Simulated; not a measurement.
# (001) slab of rocksalt SrO, 23.1 Å thick as cut, bare faces

Aim: relax the faces, then place the frontier levels against the vacuum by PBEsol, HSE06 and r²SCAN.

Program: an electronic-structure code, PAW, plane waves. These are calculated values, not measurements.

### Step 1. The starting cell

20 atoms (10 O, 10 Sr); a = 3.622 Å, b = 3.622 Å, c = 36.052 Å, α = 90.00°, β = 90.00°, γ = 90.00°. All atoms were shaken off their sites by about 0.02 Å along each axis.

Plan of the steps: (2) PBEsol relaxation at a 6×6×1 mesh, on 1 × NVIDIA GB200 with 8 threads of Arm Neoverse-V2; (3) HSE06 single point at a 4×4×1 mesh, on 1 × NVIDIA GB200 with 8 threads of Arm Neoverse-V2; (4) r²SCAN single point at a 4×4×1 mesh, on 1 × NVIDIA GB200 with 8 threads of Arm Neoverse-V2.

As a file:

```
O Sr
1.0
     2.56137    2.56137    0.00000
    -2.56137    2.56137    0.00000
     0.00000    0.00000   36.05236
O Sr
10 10
Direct
  0.50011 0.49621 0.18101
  0.49878 0.50018 0.32180
  0.49826 0.50476 0.46408
  0.50035 0.50276 0.60715
  0.50709 0.49333 0.74986
  0.00110 0.99799 0.25066
  0.99521 0.99261 0.39358
  0.00579 0.99962 0.53559
  0.00620 0.00356 0.67739
  0.01142 0.99864 0.82064
  0.00831 0.01142 0.18127
  0.99336 0.99271 0.32255
  0.00838 0.99320 0.46491
  0.00327 0.99143 0.60727
  0.99660 0.99524 0.74937
  0.49589 0.49651 0.24989
  0.49411 0.49713 0.39395
  0.50048 0.50187 0.53546
  0.50350 0.50977 0.67720
  0.50711 0.49540 0.82031
```

### Step 2. Relaxation of the positions (PBEsol)

The input, in.yaml:

```yaml
crystal:
  lattice:
    - [2.561373, 2.561373, 0.000000]
    - [-2.561373, 2.561373, 0.000000]
    - [0.000000, 0.000000, 36.052360]
  atoms:
    - { symbol: O, position: [0.500109, 0.496205, 0.181008] }
    - { symbol: O, position: [0.498782, 0.500175, 0.321804] }
    - { symbol: O, position: [0.498263, 0.504762, 0.464084] }
    - { symbol: O, position: [0.500352, 0.502760, 0.607152] }
    - { symbol: O, position: [0.507088, 0.493330, 0.749857] }
    - { symbol: O, position: [0.001103, 0.997990, 0.250662] }
    - { symbol: O, position: [0.995207, 0.992613, 0.393583] }
    - { symbol: O, position: [0.005790, 0.999617, 0.535594] }
    - { symbol: O, position: [0.006197, 0.003559, 0.677392] }
    - { symbol: O, position: [0.011421, 0.998637, 0.820638] }
    - { symbol: Sr, position: [0.008310, 0.011423, 0.181266] }
    - { symbol: Sr, position: [0.993363, 0.992710, 0.322549] }
    - { symbol: Sr, position: [0.008375, 0.993201, 0.464914] }
    - { symbol: Sr, position: [0.003266, 0.991431, 0.607268] }
    - { symbol: Sr, position: [0.996596, 0.995240, 0.749373] }
    - { symbol: Sr, position: [0.495891, 0.496506, 0.249889] }
    - { symbol: Sr, position: [0.494110, 0.497127, 0.393954] }
    - { symbol: Sr, position: [0.500480, 0.501872, 0.535465] }
    - { symbol: Sr, position: [0.503502, 0.509774, 0.677200] }
    - { symbol: Sr, position: [0.507108, 0.495405, 0.820309] }
kpoints:
  mp_grid: { grid: [6, 6, 1] }
hamiltonian:
  xc: pbesol
scf:
  occupations: { method: fermi_dirac, width: 0.01 }
relax:
  f_tol: 0.03
  max_steps: 80
  escape_saddle: false
  adjacent_minimum: "off"
output:
  forces: true
  eigenvalues: true
  populations: true
```

Run with:

```console
$ dft run in.yaml --threads 8 --pin off --max-ram 118750MiB --runs-dir r --events-out ev --progress --plain --backend cuda --devices 0, --max-vram 170GiB
```

The log of this run was not kept. Its report gave:

```csv
item,value
plane waves,9177
k points,20
bands,100
electrons,160
SCF iterations of the last step,6
free energy (eV),-40560.2129
E at zero smearing (eV),-40560.2129
Fermi energy (eV),5.997
largest force (eV/Å),0.013 on atom 17
```

It took 5 s on 1 × NVIDIA GB200 with 8 threads of Arm Neoverse-V2, shared host; peak host memory 1.8 GiB.

Step by step:

```csv
accepted step,energy change (eV),largest force component (eV/Å),SCF cycles
1,0.000,0.526,6
2,-0.081,0.103,10
3,-0.087,0.052,9
4,-0.087,0.012,6
```

Largest shifts, less the median shift:

```csv
atom,shift (Å),dx,dy,dz
O10,0.127,-0.026,-0.021,-0.122
O1,0.076,-0.007,0.009,0.076
Sr16,0.060,0.004,0.020,0.057
Sr20,0.055,-0.025,-0.003,-0.049
Sr11,0.051,0.010,-0.050,0.005
Sr19,0.044,0.021,-0.031,0.023
O2,0.038,0.006,0.004,0.038
Sr12,0.036,0.001,0.036,-0.001
```

Bond lengths by pair after relaxation (within a distance cut, which drops stretched bonds):

```csv
pair,count,mean (Å),spread (Å),least,most
O–Sr,58,2.557,0.022,2.464,2.590
```

Spacing of the frontier levels at a 6×6×1 mesh: 2.63 eV (4.679 to 7.305 eV).

The top filled level lies 3.65 eV and the lowest empty level 1.03 eV below the vacuum level.

### Step 3. HSE06 on the final geometry

The input, in.yaml:

```yaml
crystal:
  lattice:
    - [2.561373, 2.561373, 0.000000]
    - [-2.561373, 2.561373, 0.000000]
    - [0.000000, 0.000000, 36.052360]
  atoms:
    - { symbol: O, position: [0.501124, 0.498481, 0.183122] }
    - { symbol: O, position: [0.501283, 0.498844, 0.322872] }
    - { symbol: O, position: [0.501563, 0.499285, 0.464726] }
    - { symbol: O, position: [0.502231, 0.499036, 0.606859] }
    - { symbol: O, position: [0.502700, 0.498701, 0.749692] }
    - { symbol: O, position: [0.001198, 0.998626, 0.250708] }
    - { symbol: O, position: [0.001359, 0.999031, 0.393542] }
    - { symbol: O, position: [0.001841, 0.999208, 0.535690] }
    - { symbol: O, position: [0.002766, 0.998950, 0.677527] }
    - { symbol: O, position: [0.002866, 0.998713, 0.817262] }
    - { symbol: Sr, position: [0.001053, 0.998702, 0.181433] }
    - { symbol: Sr, position: [0.001151, 0.998551, 0.322542] }
    - { symbol: Sr, position: [0.001686, 0.998349, 0.464657] }
    - { symbol: Sr, position: [0.001960, 0.998494, 0.606776] }
    - { symbol: Sr, position: [0.002019, 0.998638, 0.748906] }
    - { symbol: Sr, position: [0.501016, 0.498643, 0.251490] }
    - { symbol: Sr, position: [0.501378, 0.498383, 0.393613] }
    - { symbol: Sr, position: [0.501874, 0.498416, 0.535721] }
    - { symbol: Sr, position: [0.501996, 0.498639, 0.677844] }
    - { symbol: Sr, position: [0.502248, 0.498647, 0.818977] }
kpoints:
  mp_grid: { grid: [4, 4, 1] }
hamiltonian:
  xc: hse06
scf:
  occupations: { method: fermi_dirac, width: 0.01 }
output:
  forces: true
  eigenvalues: true
  populations: true
  eigenstates: { kpoints: [[0, 0, 0]], e_range: [-4.0, 4.0], localisation: true }
```

Run with:

```console
$ dft run in.yaml --threads 8 --pin off --max-ram 118750MiB --runs-dir r --events-out ev --progress --plain --backend cuda --devices 0, --max-vram 170GiB
```

The log of this run was not kept. Its report gave:

```csv
item,value
plane waves,9177
k points,10
bands,100
electrons,160
SCF iterations,19
outer exchange loops,3
free energy (eV),-41168.8293
E at zero smearing (eV),-41168.8293
Fermi energy (eV),5.593
largest force (eV/Å),0.117 on atom 10
```

It took 11 s on 1 × NVIDIA GB200 with 8 threads of Arm Neoverse-V2, shared host; peak host memory 3 GiB.

Top filled level 3.822 eV, lowest empty level 7.356 eV: 3.53 eV apart at a 4×4×1 mesh.

The largest force by HSE06 is 0.12 eV/Å, on O10: the geometry is not this level's minimum.

Planar mean of the electrostatic potential energy along c, from the vacuum level:

(z (Å), v (eV)): (0.00, 0.00), (0.59, 0.00), (1.19, 0.00), (1.78, 0.00), (2.37, 0.00), (3.12, -0.01), (3.71, -0.02), (4.30, -0.08), (4.90, -0.32), (5.49, -1.61), (6.08, -11.53), (6.68, -20.87), (7.27, -4.94), (7.86, -1.51), (8.46, -7.52), (9.20, -20.60), (9.79, -4.78), (10.39, -1.69), (10.98, -6.40), (11.57, -21.60), (12.17, -9.67), (12.76, -1.76), (13.35, -3.32), (13.95, -18.49), (14.54, -15.53), (15.28, -1.88), (15.87, -3.00), (16.47, -17.44), (17.06, -16.73), (17.66, -2.78), (18.25, -1.94), (18.84, -11.64), (19.44, -20.90), (20.03, -5.00), (20.62, -1.59), (21.36, -10.33), (21.96, -21.35), (22.55, -5.79), (23.14, -1.56), (23.74, -5.35), (24.33, -21.16), (24.93, -11.09), (25.52, -1.98), (26.11, -2.93), (26.71, -16.91), (27.45, -12.56), (28.04, -1.89), (28.63, -2.78), (29.23, -17.40), (29.82, -16.68), (30.41, -2.63), (31.01, -0.48), (31.60, -0.11), (32.19, -0.02), (32.79, 0.00), (33.53, 0.00), (34.12, 0.00), (34.72, 0.00), (35.31, 0.00), (35.90, 0.00)

The top filled level lies 4.38 eV and the lowest empty level 0.84 eV below the vacuum level.

### Step 4. r²SCAN single point

Edit in.yaml of step 3 so:

```diff
@@ -29,3 +29,3 @@
 hamiltonian:
-  xc: hse06
+  xc: r2scan
 scf:
```

Run with:

```console
$ dft run in.yaml --threads 8 --pin off --max-ram 118750MiB --runs-dir r --events-out ev --progress --plain --backend cuda --devices 0, --max-vram 170GiB
```

From the report of the run (the log itself wasn't saved):

```csv
item,value
plane waves,12067
k points,10
bands,100
electrons,160
SCF iterations,9
free energy (eV),-41269.4980
E at zero smearing (eV),-41269.4980
Fermi energy (eV),6.035
largest force (eV/Å),0.153 on atom 11
```

Wall time 2.4 s (1 × NVIDIA GB200 with 8 threads of Arm Neoverse-V2, shared host); peak host memory 2.5 GiB.

Top filled level 4.550 eV, lowest empty level 7.511 eV: 2.96 eV apart at a 4×4×1 mesh.

The largest force by r²SCAN is 0.15 eV/Å, on Sr11: the geometry is not this level's minimum.

The top filled level lies 3.74 eV and the lowest empty level 0.78 eV below the vacuum level.

### Step 5. Results

```
             level         time  k points  top filled to lowest empty (eV)  top filled below vacuum (eV)
PBEsol, relaxation    5 s (GPU)     6×6×1                             2.63                          3.65
             HSE06   11 s (GPU)     4×4×1                             3.53                          4.38
            r²SCAN  2.4 s (GPU)     4×4×1                             2.96                          3.74
```

```
     quantity                             value
   relaxation  4 recorded steps, 0.09 eV gained
largest shift                      0.13 Å (O10)
   mean bonds                      O–Sr 2.557 Å
```

**In words.** The relaxation lowers the energy by 0.09 eV; the largest shift is 0.13 Å (O10). At the same k points, r²SCAN gives a spacing 0.57 eV smaller than the 3.53 eV of HSE06. Rows on different k points differ by sampling as well as by level. The price of HSE06 is about 4.4 times the time of r²SCAN here.
